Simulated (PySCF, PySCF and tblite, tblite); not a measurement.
# C₆H₆O₂S: conformers and averaged spectra, part 2 of 2

PySCF and tblite. Atoms count from 0.

## Step 8: Shieldings, conformer 1: BLYP/pcSseg-1 in dichloromethane

Job settings and geometry (Å):

```
{"job": {"xc": "BLYP", "basis": "pcSseg-1", "solvent": "dichloromethane", "kind": "nmr", "pop": false}, "charge": 0, "multiplicity": 1}
C      3.082251     0.081421     0.489909
O      1.673451     0.119831     0.709437
C      0.918021    -0.098580    -0.378015
O      1.378578    -0.313642    -1.473363
C     -0.518761    -0.047663    -0.091470
C     -1.514592    -0.235208    -1.016604
C     -2.800763    -0.127473    -0.449092
C     -2.752550     0.138292     0.888793
S     -1.153408     0.262647     1.484530
H      3.372110     0.848354    -0.234225
H      3.377835    -0.900546     0.109200
H      3.557823     0.271838     1.451587
H     -1.317775    -0.441477    -2.059008
H     -3.717471    -0.242145    -1.009701
H     -3.589163     0.267623     1.556108
```

Output:

```text
coarse grid: 14032 points
cycle   1  E = -780.3957690661  dE =  1.510e+00  |g| = 1.091e+00  |ddm| = 4.012e+00
cycle   2  E = -779.4519749059  dE =  9.438e-01  |g| = 2.376e+00  |ddm| = 3.550e+00
cycle   3  E = -780.5628566787  dE = -1.111e+00  |g| = 5.284e-01  |ddm| = 3.053e+00
cycle   4  E = -780.6138685806  dE = -5.101e-02  |g| = 1.834e-01  |ddm| = 5.067e-01
cycle   5  E = -780.6189648355  dE = -5.096e-03  |g| = 6.534e-02  |ddm| = 1.520e-01
cycle   6  E = -780.6198229575  dE = -8.581e-04  |g| = 2.241e-02  |ddm| = 7.271e-02
cycle   7  E = -780.6199336820  dE = -1.107e-04  |g| = 6.495e-03  |ddm| = 2.489e-02
cycle   8  E = -780.6199417419  dE = -8.060e-06  |g| = 2.465e-03  |ddm| = 6.491e-03
final grid: 133648 points
cycle   9  E = -780.7330162283  dE = -1.834e-05  |g| = 1.522e-02  |ddm| = 4.557e-02
cycle  10  E = -780.7328028185  dE =  2.134e-04  |g| = 3.342e-02  |ddm| = 4.121e-02
cycle  11  E = -780.7330637578  dE = -2.609e-04  |g| = 4.876e-03  |ddm| = 3.259e-02
cycle  12  E = -780.7330691939  dE = -5.436e-06  |g| = 1.010e-03  |ddm| = 4.291e-03
cycle  13  E = -780.7330693775  dE = -1.835e-07  |g| = 3.174e-04  |ddm| = 9.711e-04
cycle  14  E = -780.7330693942  dE = -1.670e-08  |g| = 1.483e-04  |ddm| = 3.397e-04
cycle  15  E = -780.7330693988  dE = -4.614e-09  |g| = 4.979e-05  |ddm| = 1.527e-04
cycle  16  E = -780.7330693993  dE = -5.257e-10  |g| = 1.247e-05  |ddm| = 5.172e-05
converged SCF energy = -780.7330693993

GIAO shielding tensors (ppm)
atom      isotropic    diamagn.    paramagn.     s11        s22        s33       span
  0 C      121.311     239.938    -118.626     90.092    104.202    169.640     79.548
  1 O      131.923     402.526    -270.604    -34.757    208.710    221.815    256.572
  2 C        9.747     249.085    -239.338    -77.062     48.258     58.045    135.107
  3 O      -51.896     406.781    -458.677   -279.234   -181.715    305.260    584.494
  4 C       36.859     262.960    -226.102    -26.393     34.052    102.917    129.309
  5 C       38.605     247.322    -208.717    -42.900     15.675    143.040    185.940
  6 C       44.998     253.000    -208.002    -33.769     27.652    141.112    174.881
  7 C       36.773     261.645    -224.872    -51.599     31.654    130.265    181.865
  8 S      233.431    1058.070    -824.638    103.518    215.160    381.616    278.097
  9 H       27.484      27.470       0.014     23.878     25.090     33.483      9.605
 10 H       27.480      27.406       0.075     23.875     25.092     33.475      9.600
 11 H       27.636      26.925       0.711     23.897     26.253     32.758      8.861
 12 H       23.662      32.341      -8.679     20.720     23.475     26.792      6.072
 13 H       24.339      29.594      -5.255     21.493     24.802     26.722      5.230
 14 H       24.260      30.029      -5.769     21.427     24.326     27.027      5.600
```

It took 20 s on 1 thread of Arm Neoverse V2, shared host; peak memory 0.85 GiB.

In short: HOMO -6.00 eV, LUMO -2.18 eV; dipole 2.23 D.

## Step 9: Shieldings, conformer 2: BLYP/pcSseg-1 in dichloromethane

Job settings and geometry (Å):

```
{"job": {"xc": "BLYP", "basis": "pcSseg-1", "solvent": "dichloromethane", "kind": "nmr", "pop": false}, "charge": 0, "multiplicity": 1}
C      3.004085    -0.336035    -0.147202
O      1.587661    -0.474144    -0.053826
C      0.888275     0.658170    -0.252606
O      1.407226     1.719505    -0.492801
C     -0.555590     0.422492    -0.138286
C     -1.196151    -0.760616     0.132022
C     -2.598307    -0.614794     0.166894
C     -2.989461     0.670060    -0.076661
S     -1.671829     1.723757    -0.351839
H      3.431213    -1.321720     0.035289
H      3.363432     0.376747     0.600698
H      3.283279     0.019089    -1.143437
H     -0.677675    -1.693842     0.298082
H     -3.281935    -1.428192     0.364000
H     -3.998635     1.047512    -0.107029
```

Output:

```text
coarse grid: 14032 points
cycle   1  E = -780.3965061685  dE =  1.507e+00  |g| = 1.088e+00  |ddm| = 4.020e+00
cycle   2  E = -779.5390454885  dE =  8.575e-01  |g| = 2.296e+00  |ddm| = 3.160e+00
cycle   3  E = -780.5727119398  dE = -1.034e+00  |g| = 4.742e-01  |ddm| = 2.595e+00
cycle   4  E = -780.6127161083  dE = -4.000e-02  |g| = 1.833e-01  |ddm| = 4.876e-01
cycle   5  E = -780.6180638169  dE = -5.348e-03  |g| = 6.366e-02  |ddm| = 1.664e-01
cycle   6  E = -780.6188871017  dE = -8.233e-04  |g| = 2.211e-02  |ddm| = 7.083e-02
cycle   7  E = -780.6189968489  dE = -1.097e-04  |g| = 6.199e-03  |ddm| = 2.325e-02
cycle   8  E = -780.6190042378  dE = -7.389e-06  |g| = 2.425e-03  |ddm| = 6.402e-03
final grid: 133648 points
cycle   9  E = -780.7323985359  dE = -1.379e-05  |g| = 1.568e-02  |ddm| = 4.435e-02
cycle  10  E = -780.7321749949  dE =  2.235e-04  |g| = 3.423e-02  |ddm| = 4.214e-02
cycle  11  E = -780.7324492575  dE = -2.743e-04  |g| = 4.814e-03  |ddm| = 3.322e-02
cycle  12  E = -780.7324545459  dE = -5.288e-06  |g| = 1.033e-03  |ddm| = 4.258e-03
cycle  13  E = -780.7324547344  dE = -1.885e-07  |g| = 3.009e-04  |ddm| = 9.903e-04
cycle  14  E = -780.7324547494  dE = -1.499e-08  |g| = 1.459e-04  |ddm| = 3.217e-04
cycle  15  E = -780.7324547538  dE = -4.375e-09  |g| = 4.844e-05  |ddm| = 1.454e-04
cycle  16  E = -780.7324547543  dE = -5.089e-10  |g| = 1.213e-05  |ddm| = 5.055e-05
converged SCF energy = -780.7324547543

GIAO shielding tensors (ppm)
atom      isotropic    diamagn.    paramagn.     s11        s22        s33       span
  0 C      121.226     240.336    -119.110     90.147    104.336    169.195     79.048
  1 O      134.618     403.689    -269.071    -41.313    219.159    226.009    267.322
  2 C       10.021     249.352    -239.331    -75.408     44.986     60.485    135.892
  3 O      -57.133     404.595    -461.728   -286.002   -178.266    292.869    578.871
  4 C       33.478     262.324    -228.846    -22.331     29.548     93.217    115.548
  5 C       39.286     248.158    -208.872    -38.789     14.054    142.593    181.382
  6 C       44.586     253.161    -208.575    -33.236     28.584    138.408    171.644
  7 C       36.874     260.942    -224.068    -52.795     30.152    133.266    186.062
  8 S      230.180    1057.229    -827.049     89.179    227.364    373.997    284.817
  9 H       27.609      27.603       0.006     23.899     26.246     32.683      8.785
 10 H       27.489      27.623      -0.135     23.884     25.199     33.382      9.498
 11 H       27.493      27.430       0.062     23.888     25.200     33.390      9.503
 12 H       23.820      33.069      -9.249     20.502     23.774     27.184      6.682
 13 H       24.379      30.177      -5.798     21.475     24.921     26.740      5.265
 14 H       24.172      29.531      -5.359     21.459     24.197     26.860      5.402
```

Wall time 19 s (1 thread of Arm Neoverse V2, shared host); peak memory 0.84 GiB.

This run: HOMO -6.01 eV, LUMO -2.19 eV; dipole 3.03 D.

## Step 10: Boltzmann average: properties at BLYP/pcSseg-1 in dichloromethane

Job settings and geometry (Å):

```
{"job": {"study": "conf", "smiles": "COC(=O)c1cccs1", "search": {"seed": 9894, "n_embed": 90, "ff_keep": 18, "window": 3.0, "nmax": 10, "temps": [200, 250, 298.15, 350, 400], "t_ref": 298.15, "order": 0.001}, "level": {"nmr": {"xc": "BLYP", "basis": "pcSseg-1", "solvent": "dichloromethane"}, "alter": {"geometry": "GFN1-xTB"}, "change": "BLYP/pcSseg-1; solvent dichloromethane; GFN1-xTB geometries", "top": 4}, "kind": "conf"}, "charge": 0, "multiplicity": 1}
C      3.082251     0.081421     0.489909
O      1.673451     0.119831     0.709437
C      0.918021    -0.098580    -0.378015
O      1.378578    -0.313642    -1.473363
C     -0.518761    -0.047663    -0.091470
C     -1.514592    -0.235208    -1.016604
C     -2.800763    -0.127473    -0.449092
C     -2.752550     0.138292     0.888793
S     -1.153408     0.262647     1.484530
H      3.372110     0.848354    -0.234225
H      3.377835    -0.900546     0.109200
H      3.557823     0.271838     1.451587
H     -1.317775    -0.441477    -2.059008
H     -3.717471    -0.242145    -1.009701
H     -3.589163     0.267623     1.556108
```

Output:

```text
conformer  sym    E(xTB)   E(DFT)   G(298.15 K)  weight  dipole/D
    1     Cs      0.000    0.000    0.000   0.6864    2.234
    2     Cs      0.747    0.436    0.464   0.3136    3.029

mean shielding (ppm) by class
class atoms           200 K      250 K   298.15 K      350 K      400 K
  0 C  0            121.291    121.287    121.285    121.282    121.281
  1 O  1            132.566    132.685    132.768    132.836    132.887
  2 C  2              9.812      9.824      9.833       9.84      9.845
  3 O  3            -53.147    -53.376    -53.538     -53.67    -53.769
  4 C  4             36.051     35.903     35.798     35.713     35.649
  5 C  5             38.768     38.798     38.819     38.836     38.849
  6 C  6               44.9     44.882     44.869     44.858     44.851
  7 C  7             36.797     36.802     36.805     36.808     36.809
  8 S  8            232.655    232.512    232.412     232.33    232.268
  9 H  9,10,11       27.533     27.533     27.532     27.532     27.532
 10 H  12              23.7     23.707     23.712     23.716     23.719
 11 H  13            24.349      24.35     24.352     24.353     24.353
 12 H  14            24.239     24.235     24.232      24.23     24.228
```

Run time: 39 s. Hardware: 1 thread of Arm Neoverse V2, shared host. This counts the runs that the step sums up.

Against the first level, at 298 K (shieldings, ppm; largest changes first):

```tsv
atoms	B97-2/pcSseg-1 in chloroform	BLYP/pcSseg-1 in dichloromethane	change
S8	270	232	-37
O1	153.2	132.8	-20.4
C4	47.2	35.8	-11.4
C6	56.1	44.9	-11.2
C0	132.2	121.3	-10.9
C5	48.5	38.8	-9.7
C2	19.4	9.8	-9.6
O3	-44.5	-53.5	-9.0
C7	44.9	36.8	-8.1
H9, H10, H11	27.66	27.53	-0.13
```

Weights: from B3LYP/def2-SVP in chloroform energies 1: 62 %, 2: 38 %; from BLYP/pcSseg-1 in dichloromethane energies 1: 69 %, 2: 31 % (with a dispersion term where the level has one and the same thermal terms, so they don't follow from the SCF energies alone). Times: 80 s and 39 s.

## Step 11: What came out

The summary covers parts 1 to 2.

| quantity | value |
| --- | --- |
| conformers | 2; the first in weight is no. 1 (Cs), 62 % at 298 K |
| root-mean-square dipole | 2.46 D |
| averaged 13C shifts (B97-2/pcSseg-1 in chloroform) | 167.4, 141.9, 139.7, 138.3, 130.8, 54.7 ppm |
| averaged 1H shifts (B97-2/pcSseg-1 in chloroform) | 8.10, 7.69, 7.42, 4.14 ppm |

**Reading.** Conformer 1 leads with 62 % at 298 K, and its share goes from 67 % at 200 K to 59 % at 400 K. Among conformers over 5 %, C4 differs by 2.6 ppm, while the average moves by 0.2 ppm from 200 to 400 K. Going from B97-2/pcSseg-1 in chloroform to BLYP/pcSseg-1 in dichloromethane moves S8 most, by 37 ppm of raw shielding (the geometries differ too); the energies behind both averages, dispersion terms included where typed, rank the same conformer first.
